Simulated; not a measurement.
Debugging a rigid scan of one bond length of Br2Sn, SMILES [Br][Sn][Br] (unnamed code through its Python package).

`br2sn_scan.py`
```python
'''Potential curve of Br2Sn along one bond.'''

import logging
import sys

import dft
from ase import Atoms
import numpy as np

logging.basicConfig(stream=sys.stdout, format='%(levelname)s %(message)s')
logger = logging.getLogger('run')
logger.setLevel(logging.INFO)

BASIS = 'def2-SVP'
FUNCTIONAL = 'HF'
KGRID = (2, 2, 2)

atoms = Atoms(['Br', 'Sn', 'Br'], positions=[
    [-1.7876, 0.4192, -0.9412],
    [0.3244, 0.8572, 0.2734],
    [1.4524, -1.3412, 0.6545],
])
molecule = dft.Crystal.molecule_from_ase(atoms)

symbols = [site.symbol for site in molecule.cartesian_sites]
start = np.array([site.position_ang for site in molecule.cartesian_sites])
axis = (start[2] - start[1]) / np.linalg.norm(start[2] - start[1])
moving = [2]
lengths, energies = [2.13, 2.3, 2.5, 2.75, 3.13, 3.75, 4.5, 5.5], []
for length in lengths:
    xyz = start.copy()
    xyz[moving] += (length - np.linalg.norm(start[2] - start[1])) * axis
    point = dft.Crystal.molecule()
    for symbol, place in zip(symbols, xyz):
        point = point.atom(symbol, place.tolist())
    setup = (
        point.calculation()
        .basis(gaussian=BASIS)
        .functional(FUNCTIONAL)
        .kpoints(*KGRID)
    )
    summary = setup.run(threads=1).report
    energies.append(summary['free_energy_ev'])
    logger.info(f'r = {length:6.3f} A  E = {energies[-1]:.5f} eV  <S^2> = {abs(summary["mean_field"]["state"]["spin_squared"]):.3f}')

print('energy above the lowest point (eV):', [round(e - min(energies), 3) for e in energies])
```

```console
$ python br2sn_scan.py
Traceback (most recent call last):
  File "br2sn_scan.py", line 42, in <module>
    summary = setup.run(threads=1).report
              ~~~~~~~~~^^^^^^^^^^^
  ...
dft.RefusalError: invalid value for `basis.gaussian`: such a run doesn't read kpoints; remove what it names
$ echo $?
1
```
(Library frames cut from the traceback.)

Why does it end like this?

The fault: a molecule in a Gaussian basis takes no k-points. The change:

```diff
--- before
+++ after
@@ -15,3 +15,2 @@
 FUNCTIONAL = 'HF'
-KGRID = (2, 2, 2)
 
@@ -39,3 +38,2 @@
         .functional(FUNCTIONAL)
-        .kpoints(*KGRID)
     )
```

After the fix:

Output of `python br2sn_scan.py`:
```text
INFO r =  2.130 A  E = -145787.89610 eV  <S^2> = 0.000
INFO r =  2.300 A  E = -145789.10779 eV  <S^2> = 0.000
INFO r =  2.500 A  E = -145789.56446 eV  <S^2> = 0.000
INFO r =  2.750 A  E = -145789.43037 eV  <S^2> = 0.000
INFO r =  3.130 A  E = -145788.70965 eV  <S^2> = 0.000
INFO r =  3.750 A  E = -145787.44434 eV  <S^2> = 0.000
INFO r =  4.500 A  E = -145786.29036 eV  <S^2> = 0.000
INFO r =  5.500 A  E = -145785.33365 eV  <S^2> = 0.000
energy above the lowest point (eV): [1.668, 0.457, 0.0, 0.134, 0.855, 2.12, 3.274, 4.231]
```

Caveats:
- Total energies depend on the basis set; only differences at equal settings carry meaning.
- The rest of the molecule is held rigid at a force-field or estimated start geometry, and the basis set is modest; single-reference methods fail as a bond breaks.
- def2 sets replace the cores of elements past krypton by effective core potentials.
- Hartree-Fock leaves correlation out, so bond, atomisation and ionisation energies come out well too low.
- The orbitals are restricted, so S² is zero by construction.
- Toward dissociation an unrestricted state can lie under the restricted one, by tenths of an eV for polar bonds under a functional and by 1 to 2 eV or more for others.
- Run time: 18 s on 1 thread of Arm Neoverse V2, with other jobs on the host, peak memory 0.28 GiB.
